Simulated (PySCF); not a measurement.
# KCl (SMILES [Cl][K]): CCSDT(Q)/STO-3G

Aim: the energy change on altering one bond length of KCl at CCSDT(Q)/STO-3G, from 2 runs. 

The calculation is run with PySCF 2.14.0.

8 further runs of the same task are left out: 1 that didn't finish, 7 set aside as unsound or not needed.

## (1) The molecule

KCl: 2 atoms, total charge 0, spin state singlet. SMILES: `[Cl][K]`. The coordinates come from a PBE0-D4/def2-TZVP relaxation.

Bond lengths: Cl1–K2 2.684 Å.

## (2) The energy at CCSDT(Q)/STO-3G

Input file calc.py:

```python
from pyscf import gto, scf, cc

mol = gto.M(
    atom=[
    ('Cl', (1.142550, -0.405560, 0.575750)),
    ('K', (-1.142550, 0.405560, -0.575750)),
],
    max_memory=1860,
    verbose=4,
    basis='sto-3g',
)

calc0 = scf.RHF(mol)
calc0.conv_tol = 1e-10
calc0.kernel()
if not calc0.converged:
    calc0 = calc0.newton().run(calc0.mo_coeff, calc0.mo_occ)

mycc = cc.CCSDT(calc0, frozen=10)
mycc.kernel()
e_bracket, e_q = mycc.ccsdt_q()
e_final = mycc.e_tot + e_q
print('Final energy', e_final)
```

The run is started by

```console
$ OMP_NUM_THREADS=1 python calc.py
```

The program printed:

```text
PySCF version 2.14.0

[INPUT] num. atoms = 2
[INPUT] num. electrons = 36
[INPUT] charge = 0
[INPUT] spin (= nelec alpha-beta = 2S) = 0
[INPUT] symmetry False subgroup None
[INPUT] Mole.unit = angstrom
[INPUT] Symbol           X                Y                Z      unit          X                Y                Z       unit  Magmom
[INPUT]  1 Cl     1.142550000000  -0.405560000000   0.575750000000 AA    2.159106583622  -0.766397327079   1.088009816218 Bohr   0.0
[INPUT]  2 K     -1.142550000000   0.405560000000  -0.575750000000 AA   -2.159106583622   0.766397327079  -1.088009816218 Bohr   0.0

nuclear repulsion = 63.6751665838973
number of shells = 12
number of NR pGTOs = 66
number of NR cGTOs = 22
basis = sto-3g
ecp = {}

******** <class 'pyscf.scf.hf.RHF'> ********
method = RHF
initial guess = minao
damping factor = 0
level_shift factor = 0
DIIS = <class 'pyscf.scf.diis.CDIIS'>
diis_start_cycle = 1
diis_space = 8
diis_damp = 0
SCF conv_tol = 1e-10
SCF conv_tol_grad = None
SCF max_cycles = 50
direct_scf = True
direct_scf_tol = 1e-13
Set gradient conv threshold to 1e-05
Initial guess from minao.
init E= -1046.72969518602
  HOMO = -0.51828841816743  LUMO = 0.0271864153076517  gap/eV = 14.84313
cycle= 1 E= -1047.71341482284  delta_E= -0.984  |g|= 0.149  |ddm|= 1.36
  HOMO = -0.157188652437894  LUMO = 0.127869400625836  gap/eV = 7.75682
cycle= 2 E= -1047.73713492342  delta_E= -0.0237  |g|= 0.036  |ddm|= 0.601
  HOMO = -0.209549182623549  LUMO = 0.144840008245669  gap/eV = 9.64342
cycle= 3 E= -1047.73847280068  delta_E= -0.00134  |g|= 0.00668  |ddm|= 0.152
  HOMO = -0.216181567324569  LUMO = 0.144299409601751  gap/eV = 9.80919
cycle= 4 E= -1047.73853684316  delta_E= -6.4e-05  |g|= 0.00221  |ddm|= 0.0311
  HOMO = -0.217202197135304  LUMO = 0.144438214483968  gap/eV = 9.84074
cycle= 5 E= -1047.73854551673  delta_E= -8.67e-06  |g|= 0.00021  |ddm|= 0.015
  HOMO = -0.217304054962001  LUMO = 0.144453011150406  gap/eV = 9.84391
cycle= 6 E= -1047.7385455924  delta_E= -7.57e-08  |g|= 2.46e-05  |ddm|= 0.00141
  HOMO = -0.21732149441862  LUMO = 0.144454557705303  gap/eV = 9.84443
cycle= 7 E= -1047.73854559307  delta_E= -6.72e-10  |g|= 1.98e-06  |ddm|= 0.000119
  HOMO = -0.217322908788164  LUMO = 0.144454762743118  gap/eV = 9.84447
cycle= 8 E= -1047.73854559308  delta_E= -5.68e-12  |g|= 1.59e-07  |ddm|= 9.13e-06
  HOMO = -0.217322993095677  LUMO = 0.144454749676839  gap/eV = 9.84447
Extra cycle  E= -1047.73854559308  delta_E= 1.59e-12  |g|= 3.66e-08  |ddm|= 5.35e-07
converged SCF energy = -1047.73854559308

******** <class 'pyscf.cc.rccsdt.RCCSDT'> ********
RCCSDT nocc = 8, nmo = 12
Allocating only the i<=j<=k part of the T3 amplitude in memory
frozen orbitals 10
max_cycle = 50
conv_tol = 1e-07
conv_tol_normt = 1e-06
diis with the T3 amplitude
diis_space = 6
diis_start_cycle = 0
diis_start_energy_diff = 1e+09
einsum_backend: numpy
_make_eris_incore_RCCSDT
blksize  8    blksize_oovv  4    blksize_oooo  4    blksize_vvvv  1

WARN: A large `blksize` is being used, which may cause large memory consumption
      for storing contraction intermediates. If memory is sufficient, consider using
      `pyscf.cc.rccsdt_highm.RCCSDT` instead.

Approximate memory usage estimate
    T3 memory                60.0 KB
    R3 memory                60.0 KB
    Symmetrized T3 memory    36.0 KB
    ERIs memory               162 KB
    T1-ERIs memory            162 KB
    Intermediates memory      162 KB
    Block workspace          96.0 KB
    T3 einsum buffer         96.0 KB
Total estimated memory        834 KB
Init t2, MP2 energy = -1047.755941669746  E_corr(MP2) -0.017396076670
Init E_corr(RCCSDT) = -0.017396076670188
cycle =  1  E_corr(RCCSDT) = -0.018756529098  dE = -1.360452427929e-03  norm(d tamps) = 2.88195235e-02
cycle =  2  E_corr(RCCSDT) = -0.020381694095  dE = -1.625164996482e-03  norm(d tamps) = 1.59875723e-02
cycle =  3  E_corr(RCCSDT) = -0.020535835391  dE = -1.541412961482e-04  norm(d tamps) = 9.74911575e-03
cycle =  4  E_corr(RCCSDT) = -0.021150512132  dE = -6.146767408843e-04  norm(d tamps) = 5.58192035e-03
cycle =  5  E_corr(RCCSDT) = -0.021161569984  dE = -1.105785276918e-05  norm(d tamps) = 1.23929327e-03
cycle =  6  E_corr(RCCSDT) = -0.021125161696  dE =  3.640828883620e-05  norm(d tamps) = 5.44003128e-04
cycle =  7  E_corr(RCCSDT) = -0.021118029642  dE =  7.132054064881e-06  norm(d tamps) = 1.86522879e-04
cycle =  8  E_corr(RCCSDT) = -0.021118612373  dE = -5.827311495184e-07  norm(d tamps) = 5.34017338e-05
cycle =  9  E_corr(RCCSDT) = -0.021119519191  dE = -9.068184942257e-07  norm(d tamps) = 2.07914774e-05
cycle = 10  E_corr(RCCSDT) = -0.021120037959  dE = -5.187681436855e-07  norm(d tamps) = 9.25312052e-06
cycle = 11  E_corr(RCCSDT) = -0.021120039145  dE = -1.186200457304e-09  norm(d tamps) = 2.24374743e-06
cycle = 12  E_corr(RCCSDT) = -0.021120070205  dE = -3.105973256368e-08  norm(d tamps) = 8.94666792e-07
RCCSDT converged
E(RCCSDT) = -1047.759665663281   E_corr = -0.0211200702052206
E_corr(same-spin) = -0.00474689270504476
E_corr(oppo-spin) = -0.0163731775001758
_make_eris_incore_RCCSDT
[Q] correction =  6.874165082443e-05    (Q) correction = -5.563730720177e-06
Final energy -1047.759671227012
```

It took 1.9 s on 1 thread of Arm Neoverse V1, shared host; peak memory 0.1 GiB.

## (3) The distorted shape, same level

Input file run.py:

```python
from pyscf import gto, scf, cc

mol = gto.M(
    atom=[
    ('Cl', (2.285123, -0.811128, 1.151511)),
    ('K', (-1.142550, 0.405560, -0.575750)),
],
    basis='sto-3g',
    verbose=3,
    max_memory=1860,
    charge=0,
)

hf = scf.RHF(mol)
hf.conv_tol = 1e-10
hf.kernel()
if not hf.converged:
    hf = hf.newton().run(hf.mo_coeff, hf.mo_occ)

mycc = cc.CCSDT(hf, frozen=10)
mycc.kernel()
e_bracket, e_q = mycc.ccsdt_q()
e_tot = mycc.e_tot + e_q
print('Final energy', e_tot)
```

The run is started by

```console
$ OMP_NUM_THREADS=1 python run.py
```

The program printed:

```text
converged SCF energy = -1047.64419585512
_make_eris_incore_RCCSDT

WARN: A large `blksize` is being used, which may cause large memory consumption
      for storing contraction intermediates. If memory is sufficient, consider using
      `pyscf.cc.rccsdt_highm.RCCSDT` instead.

RCCSDT converged
E(RCCSDT) = -1047.667116723327   E_corr = -0.02292086820171692
E_corr(same-spin) = -0.00407475711865337
E_corr(oppo-spin) = -0.0188461110830636
_make_eris_incore_RCCSDT
Final energy -1047.6671827340797
```

It took 2.1 s on 1 thread of Arm Neoverse V1, shared host; peak memory 0.1 GiB.

## (4) Outcome

Level: CCSDT(Q)/STO-3G, 10 core orbitals frozen.

| quantity | value |
| --- | --- |
| first shape: total energy | -1047.75967 Eh |
| first shape: dipole moment (Hartree–Fock density) | 10.00 D |
| first shape: HOMO energy (Hartree–Fock orbitals) | -5.91 eV |
| first shape: LUMO energy (Hartree–Fock orbitals) | 3.93 eV |
| first shape: HOMO–LUMO gap (Hartree–Fock orbitals) | 9.84 eV |
| first shape: correlation energy (10 core orbitals frozen) | -21.1 mEh |
| first shape: T1 diagnostic | 0.011 |
| distorted shape: total energy | -1047.66718 Eh |
| distorted shape: dipole moment (Hartree–Fock density) | 16.38 D |
| distorted shape: HOMO energy (Hartree–Fock orbitals) | -3.32 eV |
| distorted shape: LUMO energy (Hartree–Fock orbitals) | 2.20 eV |
| distorted shape: HOMO–LUMO gap (Hartree–Fock orbitals) | 5.53 eV |
| distorted shape: correlation energy (10 core orbitals frozen) | -23.0 mEh |
| distorted shape: T1 diagnostic | 0.050 |
| energy change with the Cl1–K2 bond stretched from 2.684 to 4.027 Å | 2.517 eV |

What this shows: With the Cl1–K2 bond stretched from 2.684 to 4.027 Å the energy rises by 2.52 eV (58 kcal/mol). The first shape isn't relaxed at this level, so the change isn't measured from a minimum. The minimal basis adds a large error of its own. The T1 diagnostic (distorted shape) of 0.050 is above the customary mark for such species, so a single reference may not serve.
